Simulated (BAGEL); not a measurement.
**SiSe (SMILES [Si][Se]): CASPT2(10,8)/6-31G(d) (density fitting with cc-pvqz-jkfit, spherical functions)**

Aim: the vertical electron affinity of SiSe at CASPT2(10,8)/6-31G* (density fitting with cc-pvqz-jkfit, spherical functions), from 2 runs. 

The results are computed with BAGEL 1.2.2.

7 further runs of the same task are left out: 3 that didn't finish, 4 set aside as unsound or not needed.

## Step 1: The structure to begin with

SiSe: 2 atoms, total charge 0, spin state singlet. SMILES: `[Si][Se]`. Geometry: relaxed at PBE0-D4/def2-TZVP.

Bond lengths: Si1–Se2 2.062 Å.

## Step 2: The energy at CASPT2(10,8)/6-31G(d) (density fitting with cc-pvqz-jkfit, spherical functions)

The input, input.json:

```json
{ "bagel" : [

{
  "title" : "molecule",
  "basis" : "6-31gs.json",
  "df_basis" : "cc-pvqz-jkfit",
  "angstrom" : "true",
  "geometry" : [
    { "atom" : "Si", "xyz" : [       0.000000,       0.000000,       0.031440 ] },
    { "atom" : "Se", "xyz" : [       0.000000,       0.000000,       2.093090 ] }
  ]
},

{ "title" : "hf" },

{ "title" : "casscf", "nstate" : 1, "nact" : 8, "nclosed" : 19, "maxiter" : 200, "natocc" : "true" },

{ "title" : "print", "file" : "orbitals.molden", "orbitals" : "true" },

{ "title" : "smith", "method" : "caspt2", "ms" : "true", "xms" : "true", "sssr" : "true", "shift" : 0.0, "ncore" : 14 }

]}
```

The basis set 6-31G* is read from a file made from the Basis Set Exchange's data (not shown).

Launch:

```sh
$ BAGEL_NUM_THREADS=1 BAGEL input.json > input.out
```

The log of the run:

```text
* using 1 threads per process

  ===============================================================
  ===============================================================

  *** Geometry ***

  { "atom" : "Si", "xyz" : [      0.000000,      0.000000,      0.059413 ] },
  { "atom" : "Se", "xyz" : [      0.000000,      0.000000,      3.955367 ] },

  Number of auxiliary basis functions:      366

  Since a DF basis is specified, we compute 2- and 3-index integrals:
    o Being stored without compression. Storage requirement is 0.007 GB

  Number of basis functions:       50
  Number of electrons      :       48

    * METHOD: MOLECULE                             0.10

  *** RHF ***

  === Nuclear Repulsion ===
   122.1780381146

      * DIIS with orbital gradients will be used.

  === RHF iteration (6-31gs.json) ===
      0      -2688.39104122          0.01310186           0.02
      1      -2688.42229990          0.01201630           0.02
      2      -2688.46813588          0.00092446           0.02
      3      -2688.46872880          0.00037149           0.02
      4      -2688.46879808          0.00006030           0.02
      5      -2688.46880082          0.00002313           0.02
      6      -2688.46880147          0.00000528           0.02
      7      -2688.46880149          0.00000083           0.02
      8      -2688.46880149          0.00000021           0.02
      9      -2688.46880149          0.00000006           0.02
     10      -2688.46880149          0.00000001           0.02
    * SCF iteration converged.

    * Permanent dipole moment:
           (   -0.000000,    -0.000000,     0.856831) a.u.

    * METHOD: HF                                   0.32

  ---------------------------
      CASSCF calculation
  ---------------------------

    * nstate   :      1
    * nclosed  :     19
    * nact     :      8
    * nvirt    :     23
  === CASSCF iteration (6-31gs.json) ===

    * Using the second-order algorithm

      0  0     -2688.50789401     3.62e-03      0.03

      1  0     -2688.53396930     1.37e-03      0.12

      2  0     -2688.53752994     3.70e-04      0.12

      3  0     -2688.53819890     1.89e-04      0.12

      4  0     -2688.53843004     1.08e-04      0.12

      5  0     -2688.53850426     6.22e-05      0.12

      6  0     -2688.53852755     3.62e-05      0.12

      7  0     -2688.53853494     2.13e-05      0.12

      8  0     -2688.53853734     1.26e-05      0.12

      9  0     -2688.53853813     7.48e-06      0.12

     10  0     -2688.53853840     4.45e-06      0.12

     11  0     -2688.53853849     2.65e-06      0.12

     12  0     -2688.53853852     1.57e-06      0.12

     13  0     -2688.53853853     9.34e-07      0.12

     14  0     -2688.53853853     5.54e-07      0.13

     15  0     -2688.53853853     3.28e-07      0.13

     16  0     -2688.53853853     1.94e-07      0.12

     17  0     -2688.53853853     1.15e-07      0.12

     18  0     -2688.53853853     6.79e-08      0.12

     19  0     -2688.53853853     4.01e-08      0.12

     20  0     -2688.53853853     2.36e-08      0.11

     21  0     -2688.53853853     1.39e-08      0.11

     22  0     -2688.53853853     8.22e-09      0.12

    * Second-order optimization converged. *

     guess   0:   closed 11111...             open ........

  === FCI iteration ===

      0  0     -2688.46569589     4.91e-03      0.00
      1  0     -2688.52551968     2.41e-03      0.00
      2  0     -2688.53641861     9.46e-04      0.00
      3  0     -2688.53838125     2.55e-04      0.00
      4  0     -2688.53852295     8.40e-05      0.00
      5  0     -2688.53853665     2.93e-05      0.00
      6  0     -2688.53853833     9.58e-06      0.00
      7  0     -2688.53853851     3.49e-06      0.00
      8  0     -2688.53853853     1.11e-06      0.00
      9  0     -2688.53853853     2.93e-07      0.00
     10  0     -2688.53853853     7.36e-08      0.00
     11  0     -2688.53853853     1.92e-08      0.00
     12  0     -2688.53853853     5.19e-09      0.00
     13  0     -2688.53853853     1.42e-09      0.00
     14  0     -2688.53853853     4.41e-10      0.00
     15  0     -2688.53853853     1.19e-10      0.00
     16  0 *   -2688.53853853     2.86e-11      0.00

     * ci vector, state   0, <S^2> = -0.0000
       22222...    -0.9602377407
       2222.2..     0.1087890216
       222.2.2.     0.1087890216
       222abab.    -0.0740439530
       222baba.    -0.0740439530
       2.2222..     0.0669663107
       2.222.2.     0.0669663107
       22.22..2     0.0548527015

    * METHOD: CASSCF                               2.72

    * METHOD: PRINT                                0.00

  === SMITH program ===

    * freezing 14 orbitals

    * Approximate memory requirement for SMITH calulation per MPI process:
      o Storage requirement for T-amplitude, lambda, and residual is 0.00 GB
      o Storage requirement for MO integrals is 0.00 GB
    * Calculating and saving rdm4f

    * Zeroth order energy : state  0       -5.0403325918

    * CASPT2 iteration is performed using redundant basis

      ---- iteration ----

        0    -0.27020007     0.00478929      0.06
        1    -0.27079768     0.00039536      0.06
        2    -0.27080571     0.00003596      0.06
        3    -0.27080576     0.00000438      0.06
        4    -0.27080576     0.00000041      0.06

      -------------------

    * CASPT2 energy : state  0    -2688.8093442959
        reference weight              0.9279856975

    * METHOD: SMITH                                1.11

  ===============================================================
```

Run time: 4.5 s. Hardware: 1 thread of Arm Neoverse V2, shared host; peak memory 0.21 GiB.

## Step 3: The doublet anion at the same level

The input, calc.json:

```json
{ "bagel" : [

{
  "title" : "molecule",
  "basis" : "6-31gs.json",
  "df_basis" : "cc-pvqz-jkfit",
  "angstrom" : true,
  "geometry" : [
    { "atom" : "Si", "xyz" : [       0.000000,       0.000000,       0.031440 ] },
    { "atom" : "Se", "xyz" : [       0.000000,       0.000000,       2.093090 ] }
  ]
},

{
  "title" : "hf"
},

{
  "title" : "casscf",
  "nstate" : 1,
  "nact" : 8,
  "nclosed" : 19,
  "charge" : -1,
  "nspin" : 1,
  "maxiter" : 200,
  "natocc" : true
},

{
  "title" : "print",
  "file" : "orbitals.molden",
  "orbitals" : true
},

{
  "title" : "smith",
  "method" : "caspt2",
  "ms" : true,
  "xms" : true,
  "sssr" : true,
  "shift" : 0.0,
  "ncore" : 14
}

]}
```

The basis set 6-31G* is read from a file made from the Basis Set Exchange's data (not shown).

Launch:

```sh
$ BAGEL_NUM_THREADS=1 BAGEL calc.json > calc.out
```

The log of the run:

```text
* using 1 threads per process

  ===============================================================
  ===============================================================

  *** Geometry ***

  { "atom" : "Si", "xyz" : [      0.000000,      0.000000,      0.059413 ] },
  { "atom" : "Se", "xyz" : [      0.000000,      0.000000,      3.955367 ] },

  Number of auxiliary basis functions:      366

  Since a DF basis is specified, we compute 2- and 3-index integrals:
    o Being stored without compression. Storage requirement is 0.007 GB

  Number of basis functions:       50
  Number of electrons      :       48

    * METHOD: MOLECULE                             0.11

  *** RHF ***

  === Nuclear Repulsion ===
   122.1780381146

      * DIIS with orbital gradients will be used.

  === RHF iteration (6-31gs.json) ===
      0      -2688.39104122          0.01310186           0.02
      1      -2688.42229990          0.01201630           0.02
      2      -2688.46813588          0.00092446           0.03
      3      -2688.46872880          0.00037149           0.02
      4      -2688.46879808          0.00006030           0.02
      5      -2688.46880082          0.00002313           0.02
      6      -2688.46880147          0.00000528           0.02
      7      -2688.46880149          0.00000083           0.02
      8      -2688.46880149          0.00000021           0.02
      9      -2688.46880149          0.00000006           0.02
     10      -2688.46880149          0.00000001           0.02
    * SCF iteration converged.

    * Permanent dipole moment:
           (   -0.000000,    -0.000000,     0.856831) a.u.

    * METHOD: HF                                   0.37

  ---------------------------
      CASSCF calculation
  ---------------------------

    * nstate   :      1
    * nclosed  :     19
    * nact     :      8
    * nvirt    :     23
  === CASSCF iteration (6-31gs.json) ===

    * Using the second-order algorithm

      0  0     -2688.47915861     1.06e-02      0.03

      1  0     -2688.50409873     1.39e-03      0.15

      2  0     -2688.50722083     3.90e-04      0.13

      3  0     -2688.50776475     2.12e-04      0.13

      4  0     -2688.50808835     1.46e-04      0.13

      5  0     -2688.50827983     1.04e-04      0.13

      6  0     -2688.50838321     7.37e-05      0.14

      7  0     -2688.50843427     5.12e-05      0.14

      8  0     -2688.50845798     3.51e-05      0.13

      9  0     -2688.50846861     2.39e-05      0.12

     10  0     -2688.50847331     1.62e-05      0.14

     11  0     -2688.50847537     1.10e-05      0.14

     12  0     -2688.50847628     7.42e-06      0.15

     13  0     -2688.50847668     5.02e-06      0.15

     14  0     -2688.50847686     3.39e-06      0.14

     15  0     -2688.50847694     2.29e-06      0.14

     16  0     -2688.50847697     1.54e-06      0.14

     17  0     -2688.50847699     1.04e-06      0.14

     18  0     -2688.50847700     7.00e-07      0.14

     19  0     -2688.50847700     4.70e-07      0.15

     20  0     -2688.50847700     3.16e-07      0.14

     21  0     -2688.50847700     2.12e-07      0.14

     22  0     -2688.50847700     1.42e-07      0.15

     23  0     -2688.50847700     9.55e-08      0.14

     24  0     -2688.50847700     6.40e-08      0.14

     25  0     -2688.50847700     4.29e-08      0.14

     26  0     -2688.50847700     2.88e-08      0.14

     27  0     -2688.50847700     1.92e-08      0.12

     28  0     -2688.50847700     1.29e-08      0.13

     29  0     -2688.50847700     8.63e-09      0.13

    * Second-order optimization converged. *

     guess   0:   closed 11111...             open .....1..

  === FCI iteration ===

      0  0     -2688.46763946     5.09e-03      0.00
      1  0     -2688.50297031     2.05e-03      0.00
      2  0     -2688.50786655     6.51e-04      0.00
      3  0     -2688.50843499     1.66e-04      0.00
      4  0     -2688.50847400     4.68e-05      0.00
      5  0     -2688.50847679     1.23e-05      0.00
      6  0     -2688.50847699     3.37e-06      0.00
      7  0     -2688.50847700     1.08e-06      0.00
      8  0     -2688.50847700     3.38e-07      0.00
      9  0     -2688.50847700     1.01e-07      0.00
     10  0     -2688.50847700     2.74e-08      0.00
     11  0     -2688.50847700     6.58e-09      0.00
     12  0     -2688.50847700     1.63e-09      0.00
     13  0     -2688.50847700     4.09e-10      0.00
     14  0 *   -2688.50847700     9.72e-11      0.00

     * ci vector, state   0, <S^2> = 0.7500
       22222a..     0.9761615359
       2222.a2.     0.1086809407
       2.222a2.     0.0706647403
       22a2b2a.     0.0662793330
       222.2a.2     0.0601653353
       222abaab     0.0528790732
       222baaba     0.0518813219

    * METHOD: CASSCF                               4.11

    * METHOD: PRINT                                0.00

  === SMITH program ===

    * freezing 14 orbitals

    * Approximate memory requirement for SMITH calulation per MPI process:
      o Storage requirement for T-amplitude, lambda, and residual is 0.00 GB
      o Storage requirement for MO integrals is 0.00 GB
    * Calculating and saving rdm4f

    * Zeroth order energy : state  0       -2.7128976094

    * CASPT2 iteration is performed using redundant basis

      ---- iteration ----

        0    -0.29346261     0.00494510      0.07
        1    -0.29412128     0.00043208      0.07
        2    -0.29413192     0.00004123      0.07
        3    -0.29413200     0.00000497      0.07
        4    -0.29413200     0.00000060      0.07

      -------------------

    * CASPT2 energy : state  0    -2688.8026090044
        reference weight              0.9144983156

    * METHOD: SMITH                                1.22

  ===============================================================
```

Run time: 6 s. Hardware: 1 thread of Arm Neoverse V2, shared host.

## Step 4: What came out

Level: CASPT2(10,8)/6-31G* (density fitting with cc-pvqz-jkfit, spherical functions), 14 core orbitals frozen.

| quantity | value |
| --- | --- |
| singlet SiSe: total energy | -2688.80934 Eh |
| doublet anion: total energy | -2688.80261 Eh |
| vertical electron affinity (to the doublet anion) | -0.183 eV |

The anion lies 0.18 eV (17.7 kJ/mol) above the neutral: the electron isn't bound at this level, and such a value depends on the basis. Without diffuse functions anions come out too high.
